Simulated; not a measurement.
# Re: one candidate of a structure search, part 2 of 3

Where does this trial cell of Re go when cell and atoms are let free?

DFT PBE, scalar-relativistic, plane waves, PAW. Earlier steps stand in the parts before.

### 3 A loose first relaxation

input.yaml

```yaml
crystal:
  lattice:
    - [2.010906, 0.0, 0.0]
    - [0.0, 3.225309, 0.0]
    - [0.0, 0.0, 14.0]
  atoms:
    - { symbol: Re, position: [0.5, 0.5, 0.5] }
  periodic: [true, true, false]
basis:
  ecutwfc: 420
kpoints:
  mp_grid: { grid: [8, 6, 1] }
hamiltonian:
  xc: pbe
scf:
  occupations: { method: gaussian, width: 0.1 }
  lower_state_search: "off"
output:
  forces: true
  stress: true
  eigenvalues: true
relax:
  adjacent_minimum: "off"
  f_tol: 0.04
  max_steps: 70
  cell: { stress_2d_tol: 0.16 }
```

On the command line:

```console
> dft run input.yaml --threads 1 --pin off --max-ram 2560MiB --backend cpu --events-out ev --progress --plain --runs-dir out
```

Standard output:

```text
Warning: crystal.periodic: the lattice vector that does not repeat stood 0.000° off the slab's normal, 14.000 Å along it as the deck builds it. The run solves the slab on a vector along the normal, 23.800 Å long, with every atom where it was (on the deck's vector they left 14.00 Å outside them, and the widest stretch free of ions among them is 0.00 Å). A fractional position that the run reports is one of the run's cell, which starts as this one, and not of the deck's: it goes into a deck with that cell's vectors. The slab on that cell runs as it stands in a deck that lists each atom with its symbol and moment, types crystal.periodic and leaves out crystal.checkpoint, crystal.saddle_side, crystal.structure_sha256, crystal.space_group, crystal.setting, crystal.reduce_to_primitive, crystal.supercell, crystal.defects and each atom's wyckoff. Where those keys changed the vectors of the plane, lay the indices of each lattice_plane and lattice_line anew on these rows. Along the normal they count this vector already. An outside_sphere can name other atoms there (type this run's as sites). In the order of the run's atom list the slab is: crystal.lattice: [[2.010906, 0.0, 0.0], [0.0, 3.225309, 0.0], [0.0, 0.0, 23.8]]; position: [0.5, 0.5, 0.29411764705882354];
Warning: RAYON_NUM_THREADS=1 ignored (pool sized by the plan → 1); use --threads N
crystal.periodic: the lattice vector that does not repeat stood 0.000° off the slab's normal, 14.000 Å along it as the deck builds it. The run solves the slab on a vector along the normal, 23.800 Å long, with every atom where it was (on the deck's vector they left 14.00 Å outside them, and the widest stretch free of ions among them is 0.00 Å). A fractional position that the run reports is one of the run's cell, which starts as this one, and not of the deck's: it goes into a deck with that cell's vectors. The slab on that cell runs as it stands in a deck that lists each atom with its symbol and moment, types crystal.periodic and leaves out crystal.checkpoint, crystal.saddle_side, crystal.structure_sha256, crystal.space_group, crystal.setting, crystal.reduce_to_primitive, crystal.supercell, crystal.defects and each atom's wyckoff. Where those keys changed the vectors of the plane, lay the indices of each lattice_plane and lattice_line anew on these rows. Along the normal they count this vector already. An outside_sphere can name other atoms there (type this run's as sites). In the order of the run's atom list the slab is: crystal.lattice: [[2.010906, 0.0, 0.0], [0.0, 3.225309, 0.0], [0.0, 0.0, 23.8]]; position: [0.5, 0.5, 0.29411764705882354];
Engine: dft, aarch64-unknown-linux-gnu
Pseudopotentials: kind: paw
Pseudopotential: Re, paw, valence charge 15, recommended cutoff 420 eV (normal), Re.paw
Functional definition: PBE
  parameter kappa = 0.804
  parameter beta = 0.06672455060314922
  exchange = pbe_x(kappa = kappa, mu = beta*pi^2/3)
  correlation = pbe_c(beta = beta)
Crystal: 1 atoms, lattice volume = 154.362 Å³
Basis set: ecut = 420 eV, 3087 PW (Γ), exchange–correlation on 30×48×320 points (8 copies of the dense FFT grid, shifted against one another)
Bands: 12, of which v1, the nominal top of the filled ones, is band 8 counted from 1 (7 counted from 0)
Symmetry: 8 space group operations
Space group: Pmmm (ITA 47), of the structure as read, at distance tolerance 5.4e-5 Å
k-points: 20 of 48
Non-local potential: Re, projectors of the file, l = 0: 3, l = 1: 2, l = 2: 2, l = 3: 1
PAW form: soft (Blöchl's): semilocal exchange-correlation on the pseudo side does not see the compensation charge
PAW one-centre angular grid: Re, 590 points (default); XC on 64 Gauss nodes
Initial density: superposition of atomic densities (neutral atoms: chi_scale 0, normalization atom), corrected by the library's trained network
Initial wavefunctions: pseudopotential atomic-orbital guess
Functional: x = pbe(κ = 0.804, μ = 0.2195149727645171), c = pbe(β = 0.06672455060314922)
SCF iter   1: F=—  HF=-10862.682862 eV  |F-HF|=—  |Δ(HF+E_count)|=         —  Δρ=4.85e-3  dr2=3.24e-2  ethr=1.77e-3  ⟨swp⟩=10.2  Hψ=2270  notcnv=0
preconditioner: auto → LDOS  [insulator: Δε(μ)=0.177 eV  Ē_g=8.114 eV  σ=0.100 eV  W_gap=0.55  n_scr=14 (ndim 8)  ℏωp=7.9 eV  f_vac=0.794  D(μ)=0.67/eV (n_scr^D=6)  ε∞_Penn≈1.9  β→1.0]
SCF iter   2: F=—  HF=-10862.690182 eV  |F-HF|=—  |Δ(HF+E_count)|=   7.32e-3  Δρ=1.11e-3  dr2=1.42e-3  ethr=2.16e-4  ⟨swp⟩=4.2  Hψ=742  notcnv=0  defer=9
SCF iter   3: F=—  HF=-10862.690741 eV  |F-HF|=—  |Δ(HF+E_count)|=   5.60e-4  Δρ=3.61e-4  dr2=3.00e-4  ethr=9.44e-6  ⟨swp⟩=3.8  Hψ=582  notcnv=0  defer=9
SCF iter   4: F=—  HF=-10862.690686 eV  |F-HF|=—  |Δ(HF+E_count)|=   5.57e-5  Δρ=1.08e-4  dr2=1.88e-5  ethr=2.00e-6  ⟨swp⟩=3.3  Hψ=445  notcnv=0  defer=9
SCF iter   5: F=—  HF=-10862.690671 eV  |F-HF|=—  |Δ(HF+E_count)|=   1.51e-5  Δρ=2.41e-5  dr2=1.34e-6  ethr=1.25e-7  ⟨swp⟩=3.1  Hψ=470  notcnv=0  defer=9
iter 6 did not close the SCF: its close was put off until two iterations running show no level that it waits for move by more than its bar (scf_convergence_deferred on its scf_iter line)
SCF iter   6: F=-10862.690671 eV  HF=-10862.690671 eV  |F-HF|=4.71e-10  |Δ(HF+E_count)|=   2.13e-7  Δρ=4.37e-6  dr2=4.39e-8  ethr=6.67e-10  ⟨swp⟩=14.3  Hψ=1980  notcnv=0
iter 7 did not close the SCF: its close was put off until two iterations running show no level that it waits for move by more than its bar (scf_convergence_deferred on its scf_iter line)
SCF iter   7: F=-10862.690671 eV  HF=-10862.690671 eV  |F-HF|=1.85e-9  |Δ(HF+E_count)|=   1.40e-8  Δρ=5.66e-7  dr2=5.44e-10  ethr=2.93e-10  ⟨swp⟩=5.5  Hψ=1133  notcnv=0
SCF iter   8: F=-10862.690671 eV  HF=-10862.690671 eV  |F-HF|=3.22e-10  |Δ(HF+E_count)|=   1.73e-9  Δρ=9.16e-8  dr2=1.49e-11  ethr=3.62e-12  ⟨swp⟩=3.2  Hψ=967  notcnv=0
SCF 1 converged in 8 iterations: F = -10862.690671 eV  dr2 = 1.49e-11
relax step   1: F+E_penalty+E_count = -10862.69067093 eV  Δ(F+E_penalty+E_count) = +0.000e0 eV  max|allowed force component| = 0.000e0 eV/Å  Δτ_max = 0.0000 Å  P = +19.936 N/m  Ω = 154.362 Å³  fix = [c, alpha, beta]  reactions: c +0.000 N/m  (8 SCF iters, dr2 threshold 1.00e-7 eV, accepted)
Crystal: 1 atoms, lattice volume = 159.885 Å³
Basis set: ecut = 420 eV, 3171 PW (Γ), exchange–correlation on 30×48×320 points (8 copies of the dense FFT grid, shifted against one another)
Initial density: handed on by an earlier stage of this run
Initial wavefunctions: those handed on with the density
iter 1 solved again at ethr=3.73e-4 eV; its pass at ethr=3.10e-3 eV (dr2=5.59e-2 eV) is discarded
SCF iter   1: F=—  HF=-10863.454467 eV  |F-HF|=—  |Δ(HF+E_count)|=         —  Δρ=4.53e-3  dr2=5.62e-2  ethr=3.73e-4  ⟨swp⟩=2.1  Hψ=2104  notcnv=0
preconditioner: auto → LDOS  [insulator: Δε(μ)=0.197 eV  Ē_g=7.328 eV  σ=0.100 eV  W_gap=0.59  n_scr=12 (ndim 8)  ℏωp=7.8 eV  f_vac=0.798  D(μ)=0.94/eV (n_scr^D=6)  ε∞_Penn≈2.1  β→1.0]
SCF iter   2: F=—  HF=-10863.459705 eV  |F-HF|=—  |Δ(HF+E_count)|=   5.24e-3  Δρ=8.41e-3  dr2=1.05e-1  ethr=3.73e-4  ⟨swp⟩=3.6  Hψ=546  notcnv=0
SCF iter   3: F=—  HF=-10863.438723 eV  |F-HF|=—  |Δ(HF+E_count)|=   2.10e-2  Δρ=1.94e-3  dr2=5.37e-3  ethr=3.73e-4  ⟨swp⟩=2.9  Hψ=494  notcnv=0  defer=3
SCF iter   4: F=—  HF=-10863.438104 eV  |F-HF|=—  |Δ(HF+E_count)|=   6.19e-4  Δρ=2.63e-4  dr2=1.06e-4  ethr=3.58e-5  ⟨swp⟩=2.8  Hψ=458  notcnv=0  defer=3
SCF iter   5: F=—  HF=-10863.438151 eV  |F-HF|=—  |Δ(HF+E_count)|=   4.67e-5  Δρ=1.31e-4  dr2=1.56e-5  ethr=7.09e-7  ⟨swp⟩=3.5  Hψ=442  notcnv=0  defer=3
SCF iter   6: F=—  HF=-10863.438141 eV  |F-HF|=—  |Δ(HF+E_count)|=   9.53e-6  Δρ=3.60e-5  dr2=1.13e-6  ethr=1.04e-7  ⟨swp⟩=2.5  Hψ=370  notcnv=0  defer=3
iter 7 did not close the SCF: its close was put off until two iterations running show no level that it waits for move by more than its bar (scf_convergence_deferred on its scf_iter line)
SCF iter   7: F=-10863.438144 eV  HF=-10863.438144 eV  |F-HF|=2.23e-7  |Δ(HF+E_count)|=   2.23e-6  Δρ=1.03e-5  dr2=8.29e-8  ethr=6.67e-10  ⟨swp⟩=11.9  Hψ=1839  notcnv=0
iter 8 did not close the SCF: its close was put off until two iterations running show no level that it waits for move by more than its bar (scf_convergence_deferred on its scf_iter line)
SCF iter   8: F=-10863.438144 eV  HF=-10863.438144 eV  |F-HF|=1.82e-8  |Δ(HF+E_count)|=   2.22e-7  Δρ=3.74e-6  dr2=1.24e-8  ethr=5.53e-10  ⟨swp⟩=6.5  Hψ=1140  notcnv=0
iter 9 did not close the SCF: its close was put off until two iterations running show no level that it waits for move by more than its bar (scf_convergence_deferred on its scf_iter line)
SCF iter   9: F=-10863.438144 eV  HF=-10863.438144 eV  |F-HF|=1.98e-9  |Δ(HF+E_count)|=   1.99e-8  Δρ=7.03e-7  dr2=4.49e-10  ethr=8.29e-11  ⟨swp⟩=5.3  Hψ=1085  notcnv=0
SCF iter  10: F=-10863.438144 eV  HF=-10863.438144 eV  |F-HF|=2.55e-11  |Δ(HF+E_count)|=   2.09e-9  Δρ=6.99e-8  dr2=4.47e-12  ethr=2.99e-12  ⟨swp⟩=3.2  Hψ=884  notcnv=0
the search or the solves at the SCF's close seem to have found levels that the self-consistency loop had missed (the run counts 4). By its estimate they hold under 1e-12 electrons; where the run keeps them, the occupations were computed again with them
SCF 2 converged in 10 iterations: F = -10863.438144 eV  dr2 = 4.47e-12
relax step   2: F+E_penalty+E_count = -10863.43814380 eV  Δ(F+E_penalty+E_count) = -7.475e-1 eV  max|allowed force component| = 0.000e0 eV/Å  Δτ_max = 0.0000 Å  P = +6.777 N/m  Ω = 159.885 Å³  energy of the carried Pulay correction = -5.852e-4 eV  fix = [c, alpha, beta]  reactions: c +0.000 N/m  (10 SCF iters, dr2 threshold 1.00e-7 eV, accepted)
Crystal: 1 atoms, lattice volume = 157.218 Å³
Basis set: ecut = 420 eV, 3075 PW (Γ), exchange–correlation on 30×48×320 points (8 copies of the dense FFT grid, shifted against one another)
iter 1 solved again at ethr=4.06e-4 eV; its pass at ethr=3.10e-3 eV (dr2=6.09e-2 eV) is discarded
SCF iter   1: F=—  HF=-10864.009188 eV  |F-HF|=—  |Δ(HF+E_count)|=         —  Δρ=9.41e-3  dr2=6.09e-2  ethr=4.06e-4  ⟨swp⟩=1.8  Hψ=2188  notcnv=0
preconditioner: auto → LDOS  [metal: Δε(μ)=0.034 eV  Ē_g=7.169 eV  σ=0.100 eV  W_gap=0.19  n_scr=12 (ndim 8)  ℏωp=7.8 eV  f_vac=0.794  D(μ)=1.75/eV (n_scr^D=10)  β→1.0]
SCF iter   2: F=—  HF=-10863.999423 eV  |F-HF|=—  |Δ(HF+E_count)|=   9.77e-3  Δρ=6.02e-3  dr2=2.98e-2  ethr=4.06e-4  ⟨swp⟩=3.8  Hψ=554  notcnv=0
SCF iter   3: F=—  HF=-10863.993936 eV  |F-HF|=—  |Δ(HF+E_count)|=   5.49e-3  Δρ=1.56e-3  dr2=2.58e-3  ethr=1.98e-4  ⟨swp⟩=3.3  Hψ=579  notcnv=0
SCF iter   4: F=—  HF=-10863.993522 eV  |F-HF|=—  |Δ(HF+E_count)|=   4.14e-4  Δρ=3.84e-4  dr2=1.02e-4  ethr=1.72e-5  ⟨swp⟩=2.7  Hψ=389  notcnv=0
SCF iter   5: F=—  HF=-10863.993575 eV  |F-HF|=—  |Δ(HF+E_count)|=   5.30e-5  Δρ=1.37e-4  dr2=7.53e-6  ethr=6.78e-7  ⟨swp⟩=3.5  Hψ=471  notcnv=0
SCF iter   6: F=—  HF=-10863.993591 eV  |F-HF|=—  |Δ(HF+E_count)|=   1.60e-5  Δρ=2.39e-5  dr2=5.38e-7  ethr=5.02e-8  ⟨swp⟩=2.9  Hψ=420  notcnv=0
iter 7 did not close the SCF: its close was put off until two iterations running show no level that it waits for move by more than its bar (scf_convergence_deferred on its scf_iter line)
SCF iter   7: F=-10863.993593 eV  HF=-10863.993593 eV  |F-HF|=1.44e-7  |Δ(HF+E_count)|=   1.24e-6  Δρ=2.87e-6  dr2=5.08e-9  ethr=6.67e-10  ⟨swp⟩=13.3  Hψ=1632  notcnv=0
iter 8 did not close the SCF: its close was put off until two iterations running show no level that it waits for move by more than its bar (scf_convergence_deferred on its scf_iter line)
SCF iter   8: F=-10863.993593 eV  HF=-10863.993593 eV  |F-HF|=9.30e-9  |Δ(HF+E_count)|=   1.36e-7  Δρ=4.23e-7  dr2=1.30e-10  ethr=3.39e-11  ⟨swp⟩=4.6  Hψ=996  notcnv=0
SCF iter   9: F=-10863.993593 eV  HF=-10863.993593 eV  |F-HF|=6.89e-10  |Δ(HF+E_count)|=   8.64e-9  Δρ=4.46e-8  dr2=1.61e-12  ethr=1.00e-12  ⟨swp⟩=3.6  Hψ=929  notcnv=0
the search or the solves at the SCF's close seem to have found levels that the self-consistency loop had missed (the run counts 1). By its estimate they hold under 1e-12 electrons; where the run keeps them, the occupations were computed again with them
SCF 3 converged in 9 iterations: F = -10863.993593 eV  dr2 = 1.61e-12
relax step   3: F+E_penalty+E_count = -10863.99359284 eV  Δ(F+E_penalty+E_count) = -5.554e-1 eV  max|allowed force component| = 0.000e0 eV/Å  Δτ_max = 0.0000 Å  P = +3.419 N/m  Ω = 157.218 Å³  energy of the carried Pulay correction = -3.758e-4 eV  fix = [c, alpha, beta]  reactions: c +0.000 N/m  (9 SCF iters, dr2 threshold 1.00e-7 eV, accepted)
[... from here on, the SCF cycles and remarks between the steps are left out ...]
relax step   4: F+E_penalty+E_count = -10864.50244059 eV  Δ(F+E_penalty+E_count) = -5.088e-1 eV  max|allowed force component| = 0.000e0 eV/Å  Δτ_max = 0.0000 Å  P = +1.124 N/m  Ω = 152.894 Å³  energy of the carried Pulay correction = +1.207e-5 eV  fix = [c, alpha, beta]  reactions: c +0.000 N/m  (7 SCF iters, dr2 threshold 1.00e-7 eV, accepted)
relax step   5: F+E_penalty+E_count = -10864.92334944 eV  Δ(F+E_penalty+E_count) = -4.209e-1 eV  max|allowed force component| = 0.000e0 eV/Å  Δτ_max = 0.0000 Å  P = -0.604 N/m  Ω = 148.215 Å³  energy of the carried Pulay correction = +4.488e-4 eV  fix = [c, alpha, beta]  reactions: c +0.000 N/m  (7 SCF iters, dr2 threshold 1.00e-7 eV, accepted)
relax step   6: F+E_penalty+E_count = -10865.16830963 eV  Δ(F+E_penalty+E_count) = -2.450e-1 eV  max|allowed force component| = 0.000e0 eV/Å  Δτ_max = 0.0000 Å  P = +0.738 N/m  Ω = 142.472 Å³  energy of the carried Pulay correction = +1.021e-3 eV  fix = [c, alpha, beta]  reactions: c +0.000 N/m  (7 SCF iters, dr2 threshold 1.00e-7 eV, accepted)
relax step   7: F+E_penalty+E_count = -10865.26578846 eV  Δ(F+E_penalty+E_count) = -9.748e-2 eV  max|allowed force component| = 0.000e0 eV/Å  Δτ_max = 0.0000 Å  P = +3.920 N/m  Ω = 137.020 Å³  energy of the carried Pulay correction = +1.582e-3 eV  fix = [c, alpha, beta]  reactions: c +0.000 N/m  (8 SCF iters, dr2 threshold 1.00e-7 eV, accepted)
relax step   8: F+E_penalty+E_count = -10865.27252339 eV  Δ(F+E_penalty+E_count) = -6.735e-3 eV  max|allowed force component| = 0.000e0 eV/Å  Δτ_max = 0.0000 Å  P = -2.951 N/m  Ω = 143.495 Å³  energy of the carried Pulay correction = +8.426e-4 eV  fix = [c, alpha, beta]  reactions: c +0.000 N/m  (7 SCF iters, dr2 threshold 1.00e-7 eV, accepted)
relax step   9: F+E_penalty+E_count = -10865.28497189 eV  Δ(F+E_penalty+E_count) = -1.245e-2 eV  max|allowed force component| = 0.000e0 eV/Å  Δτ_max = 0.0000 Å  P = +0.393 N/m  Ω = 140.163 Å³  energy of the carried Pulay correction = +1.220e-3 eV  fix = [c, alpha, beta]  reactions: c +0.000 N/m  (6 SCF iters, dr2 threshold 1.00e-7 eV, accepted)
relax step  10: F+E_penalty+E_count = -10865.28542521 eV  Δ(F+E_penalty+E_count) = -4.533e-4 eV  max|allowed force component| = 0.000e0 eV/Å  Δτ_max = 0.0000 Å  P = -0.056 N/m  Ω = 140.509 Å³  energy of the carried Pulay correction = +1.178e-3 eV  fix = [c, alpha, beta]  reactions: c +0.000 N/m  (5 SCF iters, dr2 threshold 1.00e-7 eV, accepted)
relax step  11: F+E_penalty+E_count = -10865.30371988 eV  Δ(F+E_penalty+E_count) = -1.829e-2 eV  max|allowed force component| = 0.000e0 eV/Å  Δτ_max = 0.0000 Å  P = +0.558 N/m  Ω = 140.509 Å³  fix = [c, alpha, beta]  reactions: c +0.000 N/m  stress off target by 1.27e0 N/m on what of the cell is left free  SCF on the basis re-selected at this cell (its energy is not comparable with the rows above)  (7 SCF iters)
relax step  12: F+E_penalty+E_count = -10865.30571409 eV  Δ(F+E_penalty+E_count) = -1.994e-3 eV  max|allowed force component| = 0.000e0 eV/Å  Δτ_max = 0.0000 Å  P = +0.093 N/m  Ω = 140.863 Å³  energy of the carried Pulay correction = -2.538e-5 eV  fix = [c, alpha, beta]  reactions: c +0.000 N/m  (6 SCF iters, dr2 threshold 1.00e-7 eV, accepted)
iter 1 solved again at ethr=1.75e-7 eV; its pass at ethr=3.10e-3 eV (dr2=2.62e-5 eV) is discarded
SCF iter   1: F=—  HF=-10865.305695 eV  |F-HF|=—  |Δ(HF+E_count)|=         —  Δρ=1.31e-5  dr2=2.73e-8  ethr=1.75e-7  ⟨swp⟩=6.5  Hψ=3520  notcnv=0
preconditioner: auto → LDOS  [metal: Δε(μ)=0.054 eV  Ē_g=7.567 eV  σ=0.100 eV  W_gap=0.30  n_scr=14 (ndim 8)  ℏωp=8.3 eV  f_vac=0.793  D(μ)=1.85/eV (n_scr^D=10)  β→1.0]
SCF iter   2: F=—  HF=-10865.305735 eV  |F-HF|=—  |Δ(HF+E_count)|=   4.02e-5  Δρ=2.01e-6  dr2=3.23e-9  ethr=1.82e-10  ⟨swp⟩=4.8  Hψ=649  notcnv=0
SCF iter   3: F=—  HF=-10865.305735 eV  |F-HF|=—  |Δ(HF+E_count)|=   3.44e-8  Δρ=7.78e-7  dr2=6.15e-10  ethr=2.15e-11  ⟨swp⟩=3.4  Hψ=492  notcnv=0
SCF iter   4: F=-10865.305735 eV  HF=-10865.305735 eV  |F-HF|=4.37e-9  |Δ(HF+E_count)|=   3.87e-8  Δρ=1.49e-7  dr2=1.97e-11  ethr=1.00e-12  ⟨swp⟩=11.9  Hψ=1782  notcnv=0
SCF 13 converged in 4 iterations: F = -10865.305735 eV  dr2 = 1.97e-11
relax step  13: F+E_penalty+E_count = -10865.30573479 eV  Δ(F+E_penalty+E_count) = -2.071e-5 eV  max|allowed force component| = 0.000e0 eV/Å  Δτ_max = 0.0000 Å  P = +0.093 N/m  Ω = 140.863 Å³  fix = [c, alpha, beta]  reactions: c +0.000 N/m  stress off target by 1.28e-1 N/m on what of the cell is left free  SCF on the basis re-selected at this cell (its energy is not comparable with the rows above)  (4 SCF iters)
basis re-selected at this cell: Δ(F+E_penalty+E_count) = -2.071e-5 eV, ΔP = +0.000 N/m vs the last step (what re-selecting the basis moved, of the pressure what is left beyond the Pulay correction that the steps carried, after the strain that the cell walked since its last selection, with what the two solves' SCF thresholds leave and, on support functions, any second-order correction that the steps lacked; it is no measure of the basis error at this ecutwfc). This SCF's stress stands 1.28e-1 N/m from its target on what of the cell is left free (relax.cell.stress_2d_tol is 1.60e-1 N/m) and its largest allowed force component is 0.00e0 eV/Å (relax.f_tol is 4.00e-2 eV/Å): within both
SCF converged after 4 iterations
Free energy (F): -10865.305735 eV
Harris-Foulkes:  -10865.305735 eV  (|F-HF|=4.37e-9)
Internal energy: -10865.296477 eV  (E = F + TS)
E sigma→0 (E₀):  -10865.301106 eV
Entropy (-TS):   -0.009258 eV (-9.258 meV/atom)
Fermi energy:    -5.616903 eV
--- Per-component energies (eV) ---
  E_band       = -514.064624
  E_kinetic    = 538.207925
  E_local      = -19401.194118  (includes V_loc(G=0)·N_el)
  E_nonlocal   = 52.512369
  E_hartree    = 9370.479749
  E_xc         = -400.764491
  E_vxc        = -299.848755  (∫ρ·V_xc dr)
  E_paw        = -8660.083359  (= ΣΔE_a)
  E_vpaw       = -144.701831  (= ΣTr[D̂ρ^β])
  E_aug_tail   = -0.000078  (compensation charges beyond the density's cutoff)
  E_ewald      = 7635.545525
  E_smearing   = -0.009258  (= −TS)
  E_closure    = -0.000000  (closes the sum)
  Σ components = -10865.305735   (vs F -10865.305735, Δ=0.00e0)
--- Forces (eV/Å), atoms counted from 1 ---
  atom   1  Re     0.00000000     0.00000000     0.00000000
  max |Σ_I F_I| component: 6.31e-30 eV/Å
--- 2D stress c σ (N/m, compression-positive) ---
        0.057465       0.000000       0.000000
        0.000000       0.128129       0.000000
        0.000000       0.000000       0.000000
  P = ½ c Tr σ = 0.0928 N/m
--- Band table (eV; the first three rows and the last of 20) ---
  k-point 0: bands = ["-85.6292", "-47.4856", "-46.6587", "-46.5578", "-13.1083", "-11.1667", "-7.9937", "-5.0592", "-2.9473", "-2.7482", "-0.4624", "-0.3971"]
  k-point 1: bands = ["-85.5800", "-47.4238", "-47.2276", "-46.5079", "-11.9684", "-9.8933", "-7.5006", "-6.5228", "-2.7530", "-2.3185", "-2.0089", "0.2858"]
  k-point 2: bands = ["-85.4805", "-48.2752", "-47.2979", "-46.4067", "-10.6256", "-8.7969", "-6.5732", "-5.4302", "-4.3054", "-2.3409", "-0.5115", "2.2912"]
  k-point 19: bands = ["-85.2774", "-48.5170", "-48.0571", "-47.0412", "-12.1404", "-8.1129", "-7.6200", "-3.8861", "2.7990", "3.5944", "3.6657", "5.4032"]
--- Relaxed structure (11 steps of the walk, 11 accepted, 2 SCFs on fresh bases) ---
  F+E_penalty+E_count = -10865.30573479 eV   max|allowed force component| = 0.000e0 eV/Å   (the final SCF, on the basis selected at the relaxed cell)
  cell:  # Å, volume = 140.8628 Å³
    - [2.4555496962244407, 0.0, 0.0]
    - [0.0, 2.4102976842516295, 0.0]
    - [0.0, 0.0, 23.8]
  atoms:
    - { symbol: Re, position: [0.5, 0.49999999999999994, 0.2941176470588235] }
```

It took 36 s on 1 thread of Arm Neoverse V2, shared host; peak memory 0.36 GiB.

The steps of the relaxation:

| step | energy from step 1 (eV/cell) | largest force component (eV/Å) | area (Å²) |
| --- | --- | --- | --- |
| 1 | 0.0000 | 0.0000 | 6.486 |
| 2 | -0.7475 | 0.0000 | 6.718 |
| 3 | -1.3029 | 0.0000 | 6.606 |
| 4 | -1.8118 | 0.0000 | 6.424 |
| 5 | -2.2327 | 0.0000 | 6.228 |
| 6 | -2.4776 | 0.0000 | 5.986 |
| 7 | -2.5751 | 0.0000 | 5.757 |
| 8 | -2.5819 | 0.0000 | 6.029 |
| 9 | -2.5943 | 0.0000 | 5.889 |
| 10 | -2.5948 | 0.0000 | 5.904 |
| 11 | -2.6130 | 0.0000 | 5.904 |
| 12 | -2.6150 | 0.0000 | 5.919 |
| 13 | -2.6151 | 0.0000 | 5.919 |

Step 1 is the start. The plane-wave basis is chosen anew at steps 11, 13, where the geometry repeats and the energy can jump. The program itself set the box along c to 23.8 Å, to cut off the images.

|  | before | after |
| --- | --- | --- |
| a (Å) | 2.011 | 2.456 |
| b (Å) | 3.225 | 2.410 |
| γ (°) | 90.0 | 90.0 |
| area (Å²/atom) | 6.49 | 5.92 |
| thickness between outermost nuclei (Å) | 0.00 | 0.00 |
| shortest distance (Å) | 2.011 | 2.410 |
| layer group | pmmm (No. 37) | pmmm (No. 37) |

(Continued in part 3 of 3.)
